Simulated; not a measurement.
# NaRu: one candidate of a structure search, part 2 of 3

Aim: relax a trial structure of NaRu and see where it ends.

DFT PBE, scalar-relativistic, plane waves, PAW.

## (5) Full relaxation

The end of the coarse run is made exact in the group found at a tolerance of 0.06 Å and reduced to its primitive cell.

input.yaml reads:

```yaml
crystal:
  lattice:
    - [3.2586338836, 0.0, 0.0]
    - [0.0, 3.2586338836, 0.0]
    - [0.0, 0.0, 3.2586338836]
  atoms:
    - { symbol: Na, position: [0.5, 0.5, 0.5] }
    - { symbol: Ru, position: [0.0, 0.0, 0.0], spin: 1.95 }
basis:
  ecutwfc: 420
kpoints:
  mp_grid: { grid: [18, 18, 18] }
hamiltonian:
  xc: pbe
scf:
  occupations: { method: gaussian, width: 0.1 }
output:
  forces: true
  stress: true
  eigenvalues: true
  populations: true
magnetization:
  spin_polarized: true
relax:
  adjacent_minimum: "off"
  f_tol: 0.01
  max_steps: 80
  cell: { stress_tol: 0.05 }
```

The run is started by

```
$ dft run input.yaml --threads 1 --pin off --max-ram 2048MiB --backend cpu --events-out ev --progress --plain --runs-dir out
```

Log:

```text
Warning: RAYON_NUM_THREADS=1 ignored (pool sized by the plan → 1); use --threads N
Engine: dft, x86_64-unknown-linux-gnu
Pseudopotentials: kind: paw
Pseudopotential: Na, paw, valence charge 9, recommended cutoff 420 eV (normal), Na.paw
Pseudopotential: Ru, paw, valence charge 16, recommended cutoff 420 eV (normal), Ru.paw
Functional definition: PBE
  parameter kappa = 0.804
  parameter beta = 0.06672455060314922
  exchange = pbe_x(kappa = kappa, mu = beta*pi^2/3)
  correlation = pbe_c(beta = beta)
Crystal: 2 atoms, lattice volume = 34.602 Å³
Basis set: ecut = 420 eV, 691 PW (Γ), exchange–correlation on 48×48×48 points (8 copies of the dense FFT grid, shifted against one another)
Bands: 18, of which v1, the nominal top of the filled ones, is band 13 counted from 1 (12 counted from 0)
Symmetry: 48 space group operations
Space group: Pm-3m (ITA 221), of the structure as read, at distance tolerance 3.3e-5 Å
Magnetic group: BNS 221.92 (UNI 1594), of the structure as read, at distance tolerance 3.3e-5 Å
k-points: 220 of 5832
Non-local potential: Na, projectors of the file, l = 0: 3, l = 1: 2, l = 2: 1
Non-local potential: Ru, projectors of the file, l = 0: 3, l = 1: 2, l = 2: 2, l = 3: 1
PAW form: soft (Blöchl's): semilocal exchange-correlation on the pseudo side does not see the compensation charge
PAW one-centre angular grid: Na, 110 points (default); XC on 64 Gauss nodes
PAW one-centre angular grid: Ru, 590 points (default); XC on 64 Gauss nodes
Initial density: superposition of atomic densities (chi_scale 0.1, normalization cell, long waves kept (reshape's long-wave potential 0.00 eV rms))
Starting moments: Σ|m| = 1.95 μB on 1 of 2 sites
Initial wavefunctions: pseudopotential atomic-orbital guess
Functional: x = pbe(κ = 0.804, μ = 0.2195149727645171), c = pbe(β = 0.06672455060314922)
SCF iter   1: F=—  HF=-7364.133758 eV  |F-HF|=—  |Δ(HF+E_count)|=         —  Δρ=6.19e-2 (↑6.19e-2 ↓5.73e-2)  dr2=6.39e0  dr2_m=6.55e-2  M=1.870 μB ∫|m|=1.882 μB  β_m=0.30  ethr=3.10e-3  ⟨swp⟩=5.0  Hψ=36063  notcnv=0
Mixer restart at iter 1: flushing history
preconditioner: auto → none  [metal: Δε(μ)=0.003 eV  Ē_g=7.615 eV  σ=0.100 eV  W_gap=0.02  n_scr=6 (ndim 8)  ℏωp=18.9 eV  f_vac=0.000  D(μ)=2.33/eV (n_scr^D=26)  sad-step TF]
SCF iter   2: F=—  HF=-7362.915859 eV  |F-HF|=—  |Δ(HF+E_count)|=    1.22e0  Δρ=3.65e-2 (↑3.54e-2 ↓3.65e-2)  dr2=2.51e0  dr2_m=3.46e-2  M=1.868 μB ∫|m|=1.883 μB  β_m=0.52  ethr=3.10e-3  ⟨swp⟩=2.8  Hψ=17858  notcnv=0  defer=349
SCF iter   3: F=—  HF=-7362.136816 eV  |F-HF|=—  |Δ(HF+E_count)|=   7.79e-1  Δρ=1.10e-2 (↑1.10e-2 ↓6.92e-3)  dr2=6.81e-2  dr2_m=3.81e-3  M=1.841 μB ∫|m|=1.869 μB  β_m=0.67  ethr=3.10e-3  ⟨swp⟩=3.2  Hψ=17067  notcnv=0  defer=349
SCF iter   4: F=—  HF=-7362.194820 eV  |F-HF|=—  |Δ(HF+E_count)|=         —  Δρ=1.92e-3 (↑1.92e-3 ↓1.27e-3)  dr2=3.63e-3  dr2_m=2.69e-4  M=1.814 μB ∫|m|=1.849 μB  β_m=0.67  ethr=2.72e-4  ⟨swp⟩=2.1  Hψ=18706  notcnv=0  defer=335
Mixer restart at iter 4: flushing history
SCF iter   5: F=—  HF=-7362.205285 eV  |F-HF|=—  |Δ(HF+E_count)|=   1.05e-2  Δρ=1.10e-3 (↑1.10e-3 ↓7.78e-4)  dr2=6.52e-4  dr2_m=7.19e-5  M=1.799 μB ∫|m|=1.838 μB  β_m=0.62  ethr=1.45e-5  ⟨swp⟩=2.0  Hψ=12743  notcnv=0  defer=335
SCF iter   6: F=—  HF=-7362.205738 eV  |F-HF|=—  |Δ(HF+E_count)|=   4.54e-4  Δρ=7.77e-4 (↑5.91e-4 ↓7.77e-4)  dr2=8.34e-4  dr2_m=3.09e-5  M=1.793 μB ∫|m|=1.832 μB  β_m=0.61  ethr=2.61e-6  ⟨swp⟩=2.0  Hψ=13455  notcnv=0  defer=335
SCF iter   7: F=—  HF=-7362.206653 eV  |F-HF|=—  |Δ(HF+E_count)|=   9.14e-4  Δρ=3.40e-4 (↑1.88e-4 ↓3.40e-4)  dr2=3.13e-5  dr2_m=1.88e-5  M=1.784 μB ∫|m|=1.826 μB  β_m=0.80  ethr=2.61e-6  ⟨swp⟩=2.0  Hψ=9986  notcnv=0  defer=335
SCF iter   8: F=—  HF=-7362.206688 eV  |F-HF|=—  |Δ(HF+E_count)|=   3.49e-5  Δρ=6.02e-5 (↑5.60e-5 ↓6.02e-5)  dr2=1.75e-6  dr2_m=1.52e-7  M=1.781 μB ∫|m|=1.823 μB  β_m=0.71  ethr=1.25e-7  ⟨swp⟩=2.2  Hψ=11633  notcnv=0  defer=335
SCF iter   9: F=—  HF=-7362.206687 eV  |F-HF|=—  |Δ(HF+E_count)|=   1.26e-6  Δρ=6.23e-6 (↑5.28e-6 ↓6.23e-6)  dr2=1.93e-8  dr2_m=4.40e-9  M=1.780 μB ∫|m|=1.822 μB  β_m=0.76  ethr=7.02e-9  ⟨swp⟩=2.0  Hψ=11618  notcnv=0  defer=335
SCF iter  10: F=-7362.206687 eV  HF=-7362.206687 eV  |F-HF|=1.91e-9  |Δ(HF+E_count)|=   2.08e-9  Δρ=2.21e-6 (↑1.51e-6 ↓2.21e-6)  dr2=3.50e-10  dr2_m=8.99e-10  M=1.780 μB ∫|m|=1.822 μB  ethr=7.71e-11  ⟨swp⟩=5.0  Hψ=29108  notcnv=0
SCF 1 converged in 10 iterations: F = -7362.206687 eV  dr2 = 3.50e-10
relax step   1: F+E_penalty+E_count = -7362.20668653 eV  Δ(F+E_penalty+E_count) = +0.000e0 eV  max|allowed force component| = 6.081e-30 eV/Å  Δτ_max = 0.0000 Å  P = +2.246 GPa  Ω = 34.602 Å³  (10 SCF iters, dr2 threshold 1.00e-7 eV, accepted)
Crystal: 2 atoms, lattice volume = 36.038 Å³
Basis set: ecut = 420 eV, 739 PW (Γ), exchange–correlation on 48×48×48 points (8 copies of the dense FFT grid, shifted against one another)
Initial density: handed on by an earlier stage of this run
Starting moments: Σ|m| = 1.95 μB on 1 of 2 sites; this step starts from the density that it was given
Initial wavefunctions: those handed on with the density
iter 1 solved again at ethr=2.64e-5 eV; its pass at ethr=3.10e-3 eV (dr2=6.59e-3 eV) is discarded
SCF iter   1: F=—  HF=-7362.218081 eV  |F-HF|=—  |Δ(HF+E_count)|=         —  Δρ=4.62e-3 (↑4.62e-3 ↓1.72e-3)  dr2=6.67e-3  dr2_m=2.71e-3  M=1.838 μB ∫|m|=1.885 μB  β_m=0.65  ethr=2.64e-5  ⟨swp⟩=2.0  Hψ=43394  notcnv=0
preconditioner: auto → none  [metal: Δε(μ)=0.005 eV  Ē_g=16.125 eV  σ=0.100 eV  W_gap=0.03  n_scr=6 (ndim 8)  ℏωp=24.0 eV  f_vac=0.000  D(μ)=2.75/eV (n_scr^D=26)]
SCF iter   2: F=—  HF=-7362.216226 eV  |F-HF|=—  |Δ(HF+E_count)|=   1.85e-3  Δρ=2.39e-3 (↑1.24e-3 ↓2.39e-3)  dr2=3.79e-3  dr2_m=3.17e-4  M=1.842 μB ∫|m|=1.890 μB  β_m=0.39  ethr=2.64e-5  ⟨swp⟩=2.0  Hψ=14320  notcnv=0
SCF iter   3: F=—  HF=-7362.215464 eV  |F-HF|=—  |Δ(HF+E_count)|=   7.62e-4  Δρ=1.30e-3 (↑1.30e-3 ↓1.27e-3)  dr2=6.52e-5  dr2_m=4.77e-4  M=1.846 μB ∫|m|=1.893 μB  β_m=0.65  ethr=1.52e-5  ⟨swp⟩=2.1  Hψ=10384  notcnv=0
SCF iter   4: F=—  HF=-7362.215912 eV  |F-HF|=—  |Δ(HF+E_count)|=   4.48e-4  Δρ=3.71e-4 (↑1.24e-4 ↓3.71e-4)  dr2=5.41e-5  dr2_m=1.72e-5  M=1.857 μB ∫|m|=1.905 μB  β_m=0.83  ethr=2.61e-7  ⟨swp⟩=2.0  Hψ=13505  notcnv=0
SCF iter   5: F=—  HF=-7362.216053 eV  |F-HF|=—  |Δ(HF+E_count)|=   1.42e-4  Δρ=1.22e-4 (↑8.12e-5 ↓1.22e-4)  dr2=6.42e-6  dr2_m=1.53e-6  M=1.862 μB ∫|m|=1.910 μB  β_m=0.78  ethr=2.16e-7  ⟨swp⟩=2.2  Hψ=12320  notcnv=0
SCF iter   6: F=—  HF=-7362.216071 eV  |F-HF|=—  |Δ(HF+E_count)|=   1.77e-5  Δρ=3.97e-5 (↑2.10e-5 ↓3.97e-5)  dr2=2.68e-7  dr2_m=2.69e-7  M=1.864 μB ∫|m|=1.912 μB  β_m=0.89  ethr=2.57e-8  ⟨swp⟩=2.0  Hψ=13153  notcnv=0
SCF iter   7: F=—  HF=-7362.216074 eV  |F-HF|=—  |Δ(HF+E_count)|=   3.21e-6  Δρ=1.07e-5 (↑8.06e-6 ↓1.07e-5)  dr2=1.10e-7  dr2_m=1.06e-8  M=1.864 μB ∫|m|=1.913 μB  β_m=0.94  ethr=1.07e-9  ⟨swp⟩=2.0  Hψ=13596  notcnv=0
SCF iter   8: F=-7362.216074 eV  HF=-7362.216074 eV  |F-HF|=4.70e-9  |Δ(HF+E_count)|=   1.63e-7  Δρ=2.73e-6 (↑1.09e-6 ↓2.73e-6)  dr2=6.05e-9  dr2_m=4.74e-10  M=1.865 μB ∫|m|=1.913 μB  ethr=4.42e-10  ⟨swp⟩=2.5  Hψ=28439  notcnv=0
SCF 2 converged in 8 iterations: F = -7362.216074 eV  dr2 = 6.05e-9
relax step   2: F+E_penalty+E_count = -7362.21607441 eV  Δ(F+E_penalty+E_count) = -9.388e-3 eV  max|allowed force component| = 9.335e-30 eV/Å  Δτ_max = 0.0000 Å  P = +0.001 GPa  Ω = 36.038 Å³  energy of the carried Pulay correction = -2.673e-4 eV  (8 SCF iters, dr2 threshold 2.00e-7 eV, accepted)
Initial wavefunctions: pseudopotential atomic-orbital guess (no wavefunctions were taken with the density)
iter 1 solved again at ethr=5.30e-9 eV; its pass at ethr=3.10e-3 eV (dr2=1.32e-6 eV) is discarded
SCF iter   1: F=—  HF=-7362.216082 eV  |F-HF|=—  |Δ(HF+E_count)|=         —  Δρ=1.58e-4 (↑1.58e-4 ↓1.52e-4)  dr2=8.92e-7  dr2_m=6.43e-8  M=1.865 μB ∫|m|=1.913 μB  β_m=0.65  ethr=5.30e-9  ⟨swp⟩=3.4  Hψ=58719  notcnv=0
preconditioner: auto → none  [metal: Δε(μ)=0.005 eV  Ē_g=16.154 eV  σ=0.100 eV  W_gap=0.03  n_scr=6 (ndim 8)  ℏωp=24.0 eV  f_vac=0.000  D(μ)=2.72/eV (n_scr^D=26)]
SCF iter   2: F=—  HF=-7362.216280 eV  |F-HF|=—  |Δ(HF+E_count)|=   1.99e-4  Δρ=5.51e-5 (↑5.51e-5 ↓5.33e-5)  dr2=1.16e-7  dr2_m=8.11e-9  M=1.865 μB ∫|m|=1.913 μB  β_m=0.61  ethr=3.57e-9  ⟨swp⟩=2.2  Hψ=11887  notcnv=0
SCF iter   3: F=—  HF=-7362.216308 eV  |F-HF|=—  |Δ(HF+E_count)|=   2.74e-5  Δρ=7.59e-6 (↑7.59e-6 ↓6.68e-6)  dr2=2.05e-8  dr2_m=5.66e-10  M=1.865 μB ∫|m|=1.913 μB  β_m=0.56  ethr=4.64e-10  ⟨swp⟩=2.1  Hψ=11454  notcnv=0
SCF iter   4: F=—  HF=-7362.216308 eV  |F-HF|=—  |Δ(HF+E_count)|=   3.72e-7  Δρ=1.79e-6 (↑1.72e-6 ↓1.79e-6)  dr2=6.56e-10  dr2_m=1.22e-10  M=1.865 μB ∫|m|=1.913 μB  β_m=0.60  ethr=8.19e-11  ⟨swp⟩=2.3  Hψ=12267  notcnv=0
SCF iter   5: F=—  HF=-7362.216306 eV  |F-HF|=—  |Δ(HF+E_count)|=   1.78e-6  Δρ=1.11e-6 (↑4.63e-7 ↓1.11e-6)  dr2=9.10e-10  dr2_m=9.86e-11  M=1.865 μB ∫|m|=1.913 μB  β_m=0.60  ethr=2.62e-12  ⟨swp⟩=2.0  Hψ=13145  notcnv=0
SCF iter   6: F=—  HF=-7362.216306 eV  |F-HF|=—  |Δ(HF+E_count)|=   4.63e-9  Δρ=7.73e-7 (↑5.36e-7 ↓7.73e-7)  dr2=4.49e-11  dr2_m=1.30e-10  M=1.865 μB ∫|m|=1.913 μB  β_m=0.80  ethr=2.62e-12  ⟨swp⟩=2.1  Hψ=12823  notcnv=0
SCF iter   7: F=—  HF=-7362.216306 eV  |F-HF|=—  |Δ(HF+E_count)|=  8.08e-10  Δρ=1.72e-7 (↑8.47e-8 ↓1.72e-7)  dr2=9.39e-12  dr2_m=4.12e-12  M=1.865 μB ∫|m|=1.913 μB  β_m=0.79  ethr=1.00e-12  ⟨swp⟩=2.0  Hψ=11374  notcnv=0
SCF iter   8: F=-7362.216306 eV  HF=-7362.216306 eV  |F-HF|=6.37e-12  |Δ(HF+E_count)|=  4.09e-11  Δρ=7.99e-8 (↑6.97e-8 ↓7.99e-8)  dr2=1.02e-11  dr2_m=2.30e-13  M=1.865 μB ∫|m|=1.913 μB  ethr=1.00e-12  ⟨swp⟩=3.8  Hψ=32496  notcnv=0
SCF 3 converged in 8 iterations: F = -7362.216306 eV  dr2 = 1.02e-11
relax step   3: F+E_penalty+E_count = -7362.21630627 eV  Δ(F+E_penalty+E_count) = -2.319e-4 eV  max|allowed force component| = 8.020e-30 eV/Å  Δτ_max = 0.0000 Å  P = -0.007 GPa  Ω = 36.038 Å³  stress off target by 6.75e-3 GPa  SCF on the basis re-selected at this cell (its energy is not comparable with the rows above)  (8 SCF iters)
basis re-selected at this cell: Δ(F+E_penalty+E_count) = -2.319e-4 eV, ΔP = -0.007 GPa vs the last step (what re-selecting the basis moved, of the pressure what is left beyond the Pulay correction that the steps carried, after the strain that the cell walked since its last selection, with what the two solves' SCF thresholds leave and, on support functions, any second-order correction that the steps lacked; it is no measure of the basis error at this ecutwfc). This SCF's stress stands 6.75e-3 GPa from its target on what of the cell is left free (relax.cell.stress_tol is 5.00e-2 GPa) and its largest allowed force component is 8.02e-30 eV/Å (relax.f_tol is 1.00e-2 eV/Å): within both
SCF converged after 8 iterations
Magnetization: 1.8647 μB (13.4324 up, 11.5676 down)
Absolute magnetization: 1.9135 μB (∫|ρ↑−ρ↓|, with the PAW one-centre terms)
Spin contamination: 0.0219 ħ² per cell (⟨S²⟩ above its minimum at these occupations)
Per-site moments (μB) at R_I (Å): [(-0.003114960623413304, 1.179976366097125), (1.7401131883964531, 1.179976366097125)]
Free energy (F): -7362.216306 eV
Harris-Foulkes:  -7362.216306 eV  (|F-HF|=6.37e-12)
Internal energy: -7362.202731 eV  (E = F + TS)
E sigma→0 (E₀):  -7362.209518 eV
Entropy (-TS):   -0.013576 eV (-6.788 meV/atom)
Fermi energy:    10.380618 eV
--- Per-component energies (eV) ---
  E_band       = -386.565716
  E_kinetic    = 635.501859
  E_local      = -2906.550524  (includes V_loc(G=0)·N_el)
  E_nonlocal   = 464.421105
  E_hartree    = 985.131360
  E_xc         = -227.049831
  E_vxc        = -285.797757  (∫ρ·V_xc dr)
  E_paw        = -3726.038309  (= ΣΔE_a)
  E_vpaw       = -264.402764  (= ΣTr[D̂ρ^β])
  E_aug_tail   = -0.000215  (compensation charges beyond the density's cutoff)
  E_ewald      = -2587.618176
  E_smearing   = -0.013576  (= −TS)
  E_closure    = -0.000000  (closes the sum)
  Σ components = -7362.216306   (vs F -7362.216306, Δ=0.00e0)
--- Forces (eV/Å), atoms counted from 1 ---
  atom   1  Na     0.00000000     0.00000000     0.00000000
  atom   2  Ru    -0.00000000    -0.00000000     0.00000000
  max |Σ_I F_I| component: 1.76e-29 eV/Å
--- Stress (GPa, compression-positive) ---
       -0.006751      -0.000000       0.000000
       -0.000000      -0.006751       0.000000
        0.000000       0.000000      -0.006751
  P = ⅓ Tr σ = -0.0068 GPa (-0.068 kbar)
--- Band table (eV; the first three rows and the last of 440) ---
  k-point 0 ↑: bands = ["-62.0303", "-40.4008", "-32.0600", "-32.0600", "-32.0600", "-12.3170", "-12.3170", "-12.3170", "5.4157", "7.7908", "7.7908", "9.6764", "9.6764", "9.6764", "19.3730", "19.3730", "19.3730", "21.9977"]
  k-point 1 ↑: bands = ["-62.0302", "-40.4007", "-32.0618", "-32.0599", "-32.0599", "-12.3197", "-12.3169", "-12.3169", "5.4655", "7.7998", "7.8181", "9.6531", "9.6531", "9.6790", "18.9365", "19.4319", "19.4319", "21.9454"]
  k-point 2 ↑: bands = ["-62.0299", "-40.4004", "-32.0670", "-32.0594", "-32.0594", "-12.3274", "-12.3167", "-12.3167", "5.6121", "7.8261", "7.8997", "9.5872", "9.5872", "9.6867", "18.0142", "19.6030", "19.6030", "21.7957"]
  k-point 219 ↓: bands = ["-60.7863", "-40.3949", "-30.7997", "-30.7997", "-30.7997", "-12.3919", "-12.3919", "-12.3919", "9.0275", "9.0275", "9.0275", "11.7079", "11.7079", "15.2147", "15.2147", "15.2147", "19.4577", "20.5670"]
--- Relaxed structure (2 steps of the walk, 2 accepted, 1 SCFs on fresh bases) ---
  F+E_penalty+E_count = -7362.21630627 eV   max|allowed force component| = 8.020e-30 eV/Å   (the final SCF, on the basis selected at the relaxed cell)
  cell:  # Å, volume = 36.0376 Å³
    - [3.303077200502165, -2.572922035079823e-34, -3.851859888774472e-34]
    - [-2.572922035079823e-34, 3.303077200502165, 6.419766481290786e-35]
    - [-3.851859888774472e-34, 6.419766481290786e-35, 3.303077200502165]
  atoms:
    - { symbol: Na, position: [0.49999999999999994, 0.49999999999999994, 0.49999999999999994] }
    - { symbol: Ru, position: [0.0, -1.8469491483839526e-36, -6.156497161279841e-37] }
--- Löwdin populations: 2 sites ---
  site symbol       q [e]    m [muB]
     0     Na      8.6168    -0.0209
     1     Ru     16.2838     1.9002
  spilling = 0.003973 (of n_electrons = 25.000000)
```

It took 25 s on 1 thread of Intel Xeon 6975P-C (Granite Rapids), shared host; peak memory 0.56 GiB.

Step by step:

| step | E - E(step 1) (eV/cell) | largest force component (eV/Å) | pressure (GPa) | volume (Å³) |
| --- | --- | --- | --- | --- |
| 1 | 0.0000 | 0.0000 | 2.25 | 34.60 |
| 2 | -0.0094 | 0.0000 | 0.00 | 36.04 |
| 3 | -0.0096 | 0.0000 | -0.01 | 36.04 |

Step 1 is the start. Step 3 repeats the geometry before it on a plane-wave basis chosen anew for that cell, so its energy need not be comparable with the rows above.

|  | before | after | change |
| --- | --- | --- | --- |
| a (Å) | 3.259 | 3.303 | +1.4 % |
| b (Å) | 3.259 | 3.303 | +1.4 % |
| c (Å) | 3.259 | 3.303 | +1.4 % |
| volume (Å³/atom) | 17.30 | 18.02 | +4.1 % |
| shortest distance (Å) | 2.822 | 2.861 | +1.4 % |
| space group (0.01 Å) | Pm-3m | Pm-3m | same |

The run keeps the 48 symmetry operations of the start, so it could not have lowered the symmetry.

By site:

```csv
atom,moment in the atom's sphere (μB),Löwdin electrons
Na1,0.00,8.62
Ru2,1.74,16.28
```

(Continued in part 3 of 3.)
